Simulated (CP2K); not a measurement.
# C3H10BN (SMILES C[NH+]1[BH2-]CC1) at PM6

Aim: the vertical electron affinity of C3H10BN at PM6, from 2 runs. 

Program for the calculation: CP2K 2026.2.

2 further runs of the same task are left out: 2 set aside as unsound or not needed.

### 1 The system as given

C3H10BN has 15 atoms, charge 0, and is taken as a singlet. As SMILES, `C[NH+]1[BH2-]CC1`. Geometry: relaxed at GFN2-xTB.

Bond lengths: C1–N2 1.452 Å, N2–B3 1.666 Å, B3–C4 1.637 Å, N2–C5 1.475 Å, C4–C5 1.524 Å, C1–H6 1.094 Å, C1–H7 1.089 Å, C1–H8 1.089 Å, N2–H9 1.015 Å, B3–H10 1.187 Å, B3–H11 1.185 Å, C4–H12 1.087 Å, C4–H13 1.089 Å, C5–H14 1.096 Å, C5–H15 1.091 Å. Some angles: C1–N2–B3 122.6°, C1–N2–C5 117.6°, B3–N2–C5 87.8°, N2–B3–C4 84.7°, B3–C4–C5 87.3°, N2–C5–C4 95.7°, C1–N2–H9 109.7°, B3–N2–H9 107.5°, C5–N2–H9 109.7°, N2–C1–H6 111.9°.

### 2 Energy and forces at PM6

File molecule.xyz:

```xyz
15

C     -1.363780     0.510510     1.091310
N     -0.075980     0.466570     0.422530
B      0.903910    -0.880630     0.448980
C      1.130030    -0.559400    -1.140110
C     -0.074350     0.370110    -1.049700
H     -1.940170     1.396770     0.808940
H     -1.927740    -0.381070     0.821350
H     -1.217000     0.508380     2.170580
H      0.487510     1.258840     0.713330
H      1.805460    -0.712060     1.202000
H      0.225350    -1.823810     0.683690
H      1.009330    -1.354760    -1.870520
H      2.040430    -0.016300    -1.387610
H     -0.012290     1.344870    -1.546560
H     -0.990720    -0.128020    -1.368220
```

File run.inp:

```
&GLOBAL
    PROJECT run
    RUN_TYPE ENERGY_FORCE
    PRINT_LEVEL MEDIUM
&END

&FORCE_EVAL
    METHOD Quickstep
    &DFT
        &QS
            METHOD PM6
            EPS_DEFAULT 1.0E-10
            &SE
                &COULOMB
                    CUTOFF [angstrom] 50
                    RC_RANGE [angstrom] 0
                &END
                &EXCHANGE
                    CUTOFF [angstrom] 50
                    RC_RANGE [angstrom] 0
                &END
            &END
        &END
        &POISSON
            PERIODIC NONE
            POISSON_SOLVER ANALYTIC
        &END
        &SCF
            SCF_GUESS ATOMIC
            EPS_SCF 1.0E-07
            MAX_SCF 150
            ADDED_MOS 2
            &DIAGONALIZATION
                ALGORITHM STANDARD
            &END
            &MIXING
                METHOD DIRECT_P_MIXING
                ALPHA 0.4
            &END
        &END
        # extra output
        &PRINT
            &MOMENTS
                PERIODIC F
                REFERENCE COM
                MAX_MOMENT 1
            &END
            &MO ON
                ENERGIES T
                OCCUPATION_NUMBERS T
                NDIGITS 6
                &EACH
                    QS_SCF 0
                &END
                ADD_LAST NUMERIC
            &END
            &HIRSHFELD OFF
            &END
        &END
    &END
    &SUBSYS
        &CELL
            ABC 20 19.2 20
            PERIODIC NONE
        &END
        &TOPOLOGY
            COORD_FILE_NAME molecule.xyz
            COORD_FILE_FORMAT XYZ
            &CENTER_COORDINATES
            &END
        &END
    &END
    # extra output
    &PRINT
        &FORCES ON
        &END
    &END
&END
```

On the command line:

```
$ OMP_NUM_THREADS=1 cp2k.psmp -i run.inp > run.out 2>&1
```

What it wrote, shortened:

```text
CP2K| version string:                                       CP2K version 2026.2
[...]
 GLOBAL| Method name                                                        CP2K
[...]
 GLOBAL| Run type                                                   ENERGY_FORCE
[...]
                             - Atoms:                                         15
[...]
                             - Spherical basis functions:                     30
[...]
 Number of electrons:                                                         30
[...]
     1 P_Mix/Diag. 0.40E+00    0.0     0.80654843       -18.0592099677 -1.81E+01
[...]
    20 DIIS/Diag.  0.48E-07    0.0     0.00000005       -27.1508008092 -1.35E-13
  *** SCF run converged in    20 steps ***
  Core-core repulsion energy [eV]:                           2452.86890505595102
  Core Hamiltonian energy [eV]:                             -1149.25190649001297
  Two-electron integral energy [eV]:                        -4084.85572279366488
  Electronic energy [eV]:                                   -3191.67976788684518
  Total energy [eV]:                                         -738.81086283089417
  Atomic reference energy [eV]:                               738.17213772961077
  Heat of formation [kcal/mol]:                               -14.72935191658309
[...]
 SE_DIPOLE| Moment [Debye]          3.39226901      -3.99012431       0.08922715
 SE_DIPOLE| Derivative [a.u.]       0.00000000       0.00000000       0.00000000
 ENERGY| Total FORCE_EVAL ( QS ) energy [hartree]            -27.150800809157708
 FORCES| Atomic forces [hartree/bohr]
 FORCES|   Atom     x               y               z               |f|
 FORCES|      1 -1.51810240E-02 -6.11064696E-04  4.65543144E-03   1.58905611E-02
 FORCES|      2  4.35288944E-02 -6.44150210E-03  1.71249724E-02   4.72178174E-02
 FORCES|      3 -1.50036588E-02  1.46707423E-02 -9.83057670E-05   2.09845210E-02
 FORCES|      4  3.58153539E-03  2.08786616E-03 -5.89364703E-03   7.20566833E-03
 FORCES|      5 -8.25999408E-03  1.83506579E-03 -2.20590381E-02   2.36261747E-02
 FORCES|      6 -5.70947095E-03  3.62937929E-03  5.65380811E-04   6.78896959E-03
 FORCES|      7 -1.07168514E-02 -8.22703283E-03  1.51016523E-03   1.35946891E-02
 FORCES|      8 -2.15536227E-03 -8.52485063E-04  1.02501852E-02   1.05089777E-02
 FORCES|      9  6.85908599E-03  9.94110324E-03  6.56449015E-03   1.37464586E-02
 FORCES|     10  3.47725699E-03 -4.53680530E-04 -2.71024033E-04   3.51718584E-03
 FORCES|     11  9.06608220E-04 -6.40586549E-03 -2.44718516E-04   6.47432918E-03
 FORCES|     12  1.20820812E-03 -5.16286182E-03  3.21681721E-03   6.20184021E-03
 FORCES|     13  5.21597708E-03 -2.69397390E-03  1.72570131E-03   6.11898335E-03
[...]
```

Wall time 1.5 s (1 thread of Intel Xeon Platinum 8259CL at 2.50GHz (Skylake/Cascade Lake), shared host); peak memory 0.19 GiB.

### 3 The doublet anion, same level

molecule.xyz is that of step 2.

File run.inp:

```
&GLOBAL
    PROJECT run
    RUN_TYPE ENERGY_FORCE
    PRINT_LEVEL MEDIUM
&END GLOBAL

&FORCE_EVAL
    METHOD Quickstep
    &DFT
        CHARGE -1
        MULTIPLICITY 2
        UKS T
        &QS
            METHOD PM6
            EPS_DEFAULT 1.0E-10
            &SE
                &COULOMB
                    CUTOFF [angstrom] 50
                    RC_RANGE [angstrom] 0
                &END COULOMB
                &EXCHANGE
                    CUTOFF [angstrom] 50
                    RC_RANGE [angstrom] 0
                &END EXCHANGE
            &END SE
        &END QS
        &POISSON
            PERIODIC NONE
            POISSON_SOLVER ANALYTIC
        &END POISSON
        &SCF
            SCF_GUESS ATOMIC
            EPS_SCF 1.0E-07
            MAX_SCF 30
            &OT
                MINIMIZER DIIS
                PRECONDITIONER FULL_ALL
            &END OT
            &OUTER_SCF
                EPS_SCF 1.0E-07
                MAX_SCF 8
            &END OUTER_SCF
        &END SCF
        &PRINT
            &MOMENTS
                PERIODIC F
                REFERENCE COM
                MAX_MOMENT 1
            &END MOMENTS
            &MO_CUBES
                NLUMO 1
                NHOMO -1
                WRITE_CUBE F
            &END MO_CUBES
            &HIRSHFELD OFF
            &END HIRSHFELD
        &END PRINT
    &END DFT
    &SUBSYS
        &CELL
            ABC 20 19.2 20
            PERIODIC NONE
        &END CELL
        &TOPOLOGY
            COORD_FILE_NAME molecule.xyz
            COORD_FILE_FORMAT XYZ
            &CENTER_COORDINATES
            &END CENTER_COORDINATES
        &END TOPOLOGY
    &END SUBSYS
    &PRINT
        &FORCES ON
        &END FORCES
    &END PRINT
&END FORCE_EVAL
```

On the command line:

```
$ OMP_NUM_THREADS=1 cp2k.psmp -i run.inp -o run.out
```

What it wrote, shortened:

```text
CP2K| version string:                                       CP2K version 2026.2
[...]
 GLOBAL| Method name                                                        CP2K
[...]
 GLOBAL| Run type                                                   ENERGY_FORCE
[...]
                             - Atoms:                                         15
[...]
                             - Spherical basis functions:                     30
[...]
 Number of electrons:                                                         16
[...]
     1 OT DIIS     0.15E+00    0.1     0.16372533       -20.2886971525 -2.03E+01
[...]
    20 OT DIIS     0.15E+00    0.0     0.00000009       -27.1145337566 -2.60E-12
  *** SCF run converged in    20 steps ***
  Core-core repulsion energy [eV]:                           2452.86890505595102
  Core Hamiltonian energy [eV]:                             -1165.62332443752666
  Two-electron integral energy [eV]:                        -4050.13913352287682
  Electronic energy [eV]:                                   -3190.69289119896484
  Total energy [eV]:                                         -737.82398614301383
  Atomic reference energy [eV]:                               738.17213772961077
  Heat of formation [kcal/mol]:                                 8.02856695157221
[...]
 SE_DIPOLE| Moment [Debye]          2.20780371      -3.19620099       1.41486254
 SE_DIPOLE| Derivative [a.u.]       0.00000000       0.00000000       0.00000000
 *** WARNING in qs_scf_post_se.F:140 :: Printing of MO cube files not ***
 *** implemented for Semi-Empirical method.                           ***
 ENERGY| Total FORCE_EVAL ( QS ) energy [hartree]            -27.114533756630962
[...]
```

It took 2.7 s on 1 thread of Intel Xeon Platinum 8259CL at 2.50GHz (Skylake/Cascade Lake), shared host; peak memory 0.19 GiB.

### 4 Results

Level: PM6.

| quantity | value |
| --- | --- |
| singlet C3H10BN: total energy | -27.15080 Eh |
| singlet C3H10BN: dipole moment | 5.24 D |
| singlet C3H10BN: HOMO energy | -9.87 eV |
| singlet C3H10BN: LUMO energy | 1.46 eV |
| singlet C3H10BN: HOMO–LUMO gap | 11.33 eV |
| singlet C3H10BN: heat of formation at this unrelaxed shape | -14.7 kcal/mol |
| singlet C3H10BN: largest force on an atom | 2.428 eV/Å |
| doublet anion: total energy | -27.11453 Eh |
| doublet anion: heat of formation at this unrelaxed shape | 8.0 kcal/mol |
| doublet anion: largest force on an atom | 4.029 eV/Å |
| vertical electron affinity (to the doublet anion) | -0.987 eV |

**Reading.** The anion lies 0.99 eV (95.2 kJ/mol) above the neutral: the electron isn't bound at this level. The largest force (singlet C3H10BN) is 2.43 eV/Å: the shape isn't a stationary point for this species at this level.
